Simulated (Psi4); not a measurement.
**wB97X/6-31G(d) (spherical functions) run of GaSiH7O (SMILES [SiH3][OH+][GaH3-])**

Aim: the vertical ionisation energy of GaSiH7O at wB97X/6-31G* (spherical functions), from 2 runs. 

The results are computed with Psi4 1.11.

6 further runs of the same task are left out: 5 that didn't finish, 1 set aside as unsound or not needed. Runs told in other sessions of the task aren't counted.

## 1. Starting point

GaSiH7O: 10 atoms, total charge 0, spin state singlet. SMILES: `[SiH3][OH+][GaH3-]`. Geometry: relaxed at PBE0-D4/def2-TZVP.

Bond lengths: Si1–O2 1.685 Å, O2–Ga3 2.176 Å, Si1–H4 1.485 Å, Si1–H5 1.480 Å, Si1–H6 1.475 Å, O2–H7 0.960 Å, Ga3–H8 1.571 Å, Ga3–H9 1.583 Å, Ga3–H10 1.578 Å. Some angles: Si1–O2–Ga3 118.1°, Si1–O2–H7 117.7°, Ga3–O2–H7 112.1°, O2–Si1–H4 106.7°, O2–Si1–H5 110.5°, O2–Si1–H6 105.9°, O2–Ga3–H8 100.1°, O2–Ga3–H9 92.2°, O2–Ga3–H10 95.6°, H4–Si1–H5 110.0°.

## 2. The energy at wB97X/6-31G(d) (spherical functions)

gah7osi.json

```json
{
 "schema_name": "qcschema_input",
 "schema_version": 1,
 "molecule": {
  "schema_name": "qcschema_molecule",
  "schema_version": 2,
  "symbols": ["Si", "O", "Ga", "H", "H", "H", "H", "H", "H", "H"],
  "geometry": [-0.91595025, 1.28520274, -2.43642389, -1.45924651, -0.441629, 0.1842483, 1.66692741, -1.04123909, 2.78772398, -3.33933503, 1.39839733, -3.84559266, 1.05068773, 0.07691185, -4.01547904, -0.13152494, 3.80439663, -1.53918193, -2.50180842, -1.91769407, 0.01908623, 0.57939003, 0.27703385, 5.21621102, 3.56326758, 0.47904557, 1.04426266, 1.64462865, -4.01680185, 2.59062554],
  "molecular_charge": 0,
  "molecular_multiplicity": 1,
  "fix_symmetry": "c1",
  "fix_com": true,
  "fix_orientation": true
 },
 "driver": "energy",
 "model": {
  "method": "wb97x",
  "basis": "6-31G*"
 },
 "keywords": {
  "puream": true,
  "e_convergence": 1e-09,
  "d_convergence": 1e-08,
  "scf_type": "pk",
  "dft_radial_points": 99,
  "dft_spherical_points": 590,
  "scf_properties": ["QUADRUPOLE", "DIPOLE", "MULLIKEN_CHARGES"]
 }
}
```

Run with:

```sh
$ psi4 --qcschema gah7osi.json -n 1 --memory 2200MB
```

stdout:

```text
[...]
  Running in c1 symmetry.
[...]
  Nuclear repulsion =  256.165787704500872
[...]
  Multiplicity = 1
[...]
  Nalpha       = 30
  Nbeta        = 30
[...]
    Number of basis functions: 78
[...]
   @RKS iter   1: -2291.53419339145876   -2.18439e+00   3.76063e-02 DIIS/ADIIS
[...]
   @RKS iter  13: -2293.50333774166938   -2.72848e-12   2.34580e-09 DIIS
[...]
  @RKS Final Energy: -2293.50333774166938
   => Energetics <=
    Nuclear Repulsion Energy =            256.1657877045008718
    One-Electron Energy =               -3702.8373558934404173
    Two-Electron Energy =                1235.7379253240228536
    DFT Exchange-Correlation Energy =     -82.5696948767526067
    Empirical Dispersion Energy =           0.0000000000000000
    VV10 Nonlocal Energy =                  0.0000000000000000
    Total Energy =                      -2293.5033377416693838
[...]
 Multipole Moments:
 ------------------------------------------------------------------------------------
     Multipole            Electronic (a.u.)      Nuclear  (a.u.)        Total (a.u.)
 ------------------------------------------------------------------------------------
 L = 1.  Multiply by 2.5417464519 to convert [e a0] to [Debye]
 Dipole X            :        -29.0290555           28.0427797           -0.9862757
 Dipole Y            :         17.7077818          -17.7173161           -0.0095343
 Dipole Z            :        -54.4027429           53.2534271           -1.1493157
 Magnitude           :                                                    1.5145156
 L = 2.  Multiply by 1.3450342976 to convert [e a0^2] to [Debye ang]
 Quadrupole XX       :       -178.4390118          149.1875871          -29.2514246
 Quadrupole XY       :         72.0757908          -70.1609955            1.9147953
[...]
  Mulliken Charges: (a.u.)
   Center  Symbol    Alpha    Beta     Spin     Total
       1    SI     6.67152  6.67152  0.00000  0.65696
       2     O     4.37225  4.37225  0.00000 -0.74451
       3    GA    15.56896 15.56896  0.00000 -0.13792
       4     H     0.54516  0.54516  0.00000 -0.09031
       5     H     0.53570  0.53570  0.00000 -0.07140
       6     H     0.52883  0.52883  0.00000 -0.05767
       7     H     0.26319  0.26319  0.00000  0.47363
       8     H     0.49596  0.49596  0.00000  0.00809
       9     H     0.51423  0.51423  0.00000 -0.02846
      10     H     0.50421  0.50421  0.00000 -0.00841
[...]
```

The result, in JSON:

```text
{
 "driver": "energy",
 "model": {
  "method": "wb97x",
  "basis": "6-31G*"
 },
 "success": true,
 "return_result": -2293.5033377416694,
 "properties": {
  "calcinfo_nbasis": 78,
  "calcinfo_nmo": 78,
  "calcinfo_nalpha": 30,
  "calcinfo_nbeta": 30,
  "calcinfo_natom": 10,
  "nuclear_repulsion_energy": 256.1657877045009,
  "return_energy": -2293.5033377416694,
  "scf_one_electron_energy": -3702.8373558934404,
  "scf_two_electron_energy": 1235.7379253240229,
  "scf_xc_energy": -82.5696948767526,
  "scf_dipole_moment": [-0.9862757201962928, -0.009534312050938354, -1.1493157470403403],
  "scf_total_energy": -2293.5033377416694,
  "scf_iterations": 13
 }
}
```

Run time: 15 s. Hardware: 1 thread of AMD EPYC 9R45 (Zen 5), shared host; peak memory 1.3 GiB.

## 3. The doublet cation

gah7osi.in

```
memory 2.2 GB

molecule geom {
  1 2
  Si
  O 1 r2
  Ga 2 r3 1 a3
  H 1 r4 2 a4 3 d4
  H 1 r5 4 a5 2 d5
  H 1 r6 5 a6 4 d6
  H 2 r7 1 a7 6 d7
  H 3 r8 2 a8 7 d8
  H 3 r9 8 a9 2 d9
  H 3 r10 8 a10 9 d10

  r2 = 1.685497
  r3 = 2.176108
  a3 = 118.05296
  r4 = 1.484657
  a4 = 106.72622
  d4 = -179.80058
  r5 = 1.479904
  a5 = 109.95331
  d5 = 119.88182
  r6 = 1.474754
  a6 = 111.98742
  d6 = -124.69543
  r7 = 0.960275
  a7 = 117.65245
  d7 = 159.7671
  r8 = 1.57141
  a8 = 100.05588
  d8 = -100.06767
  r9 = 1.582853
  a9 = 118.89619
  d9 = 98.21709
  r10 = 1.578095
  a10 = 119.62106
  d10 = 159.35152
  units angstrom
  symmetry c1
}

set {
  basis                6-31G*
  reference            uks
  puream               true
  e_convergence        1e-09
  d_convergence        1e-08
  scf_type             pk
  dft_radial_points    99
  dft_spherical_points 590
  maxiter              100
}

energy_value = energy("wb97x")
```

Run with:

```sh
$ psi4 -n 1 gah7osi.in gah7osi.out
```

gah7osi.out:

```text
[...]
  Running in c1 symmetry.
[...]
  Nuclear repulsion =  256.165784262817851
[...]
  Multiplicity = 2
[...]
  Nalpha       = 30
  Nbeta        = 29
[...]
    Number of basis functions: 78
[...]
   @UKS iter   1: -2291.06506591103926   -1.71525e+00   3.75997e-02 ADIIS/DIIS
[...]
   @UKS iter  29: -2293.12333589849914   -3.68345e-11   4.11980e-09 DIIS
[...]
   @S^2 Observed:                7.616399564E-01
[...]
    Orbital Energies [Eh]
    ---------------------
    Alpha Occupied:
       1A   -372.626881     2A    -66.313621     3A    -46.225587
       4A    -40.982102     5A    -40.981796     6A    -40.979601
       7A    -19.463468     8A     -5.870078     9A     -5.575480
      10A     -4.158004    11A     -4.156108    12A     -4.149274
      13A     -3.934118    14A     -3.928905    15A     -3.928721
      16A     -1.375532    17A     -1.202021    18A     -1.195866
      19A     -1.194269    20A     -1.190824    21A     -1.188597
      22A     -0.904371    23A     -0.857934    24A     -0.785294
      25A     -0.729919    26A     -0.710145    27A     -0.670890
      28A     -0.636109    29A     -0.611683    30A     -0.599038
    Alpha Virtual:
[...]
  @UKS Final Energy: -2293.12333589849914
   => Energetics <=
    Nuclear Repulsion Energy =            256.1657842628178514
    One-Electron Energy =               -3689.1491486710647223
    Two-Electron Energy =                1222.2847873454813907
    DFT Exchange-Correlation Energy =     -82.4247588357332290
    Empirical Dispersion Energy =           0.0000000000000000
    VV10 Nonlocal Energy =                  0.0000000000000000
    Total Energy =                      -2293.1233358984986808
  UHF NO Occupations:
  HONO-2 :   28  A 1.9987760
  HONO-1 :   29  A 1.9955336
[...]
 Multipole Moments:
 ------------------------------------------------------------------------------------
     Multipole            Electronic (a.u.)      Nuclear  (a.u.)        Total (a.u.)
 ------------------------------------------------------------------------------------
 L = 1.  Multiply by 2.5417464519 to convert [e a0] to [Debye]
 Dipole X            :          0.6166746           -0.5210795            0.0955951
 Dipole Y            :         -7.2158874            7.4401517            0.2242643
 Dipole Z            :          9.8624358           -9.2804123            0.5820235
 Magnitude           :                                                    0.6310184
[...]
```

Wall time 42 s (1 thread of AMD EPYC 9R45 (Zen 5), shared host); peak memory 1.3 GiB.

## 4. What came out

At wB97X/6-31G* (spherical functions):

| quantity | value |
| --- | --- |
| singlet GaSiH7O: total energy | -2293.50334 Eh |
| singlet GaSiH7O: dipole moment | 3.85 D |
| singlet GaSiH7O: HOMO energy | -10.09 eV |
| singlet GaSiH7O: LUMO energy | 1.38 eV |
| singlet GaSiH7O: HOMO–LUMO gap | 11.47 eV |
| doublet cation: total energy | -2293.12334 Eh |
| doublet cation: HOMO energy (highest over α and β) | -16.14 eV |
| doublet cation: LUMO energy (lowest over α and β) | -10.59 eV |
| doublet cation: ⟨S²⟩ | 0.762 |
| vertical ionisation energy (to the doublet cation) | 10.340 eV |

**Reading.** The vertical ionisation energy comes to 10.34 eV (238 kcal/mol). −ε(HOMO) before ionisation, 10.09 eV, is 0.25 eV below this ionisation energy. Mulliken charges (singlet GaSiH7O) run from -0.74 on O2 to +0.66 on Si1.
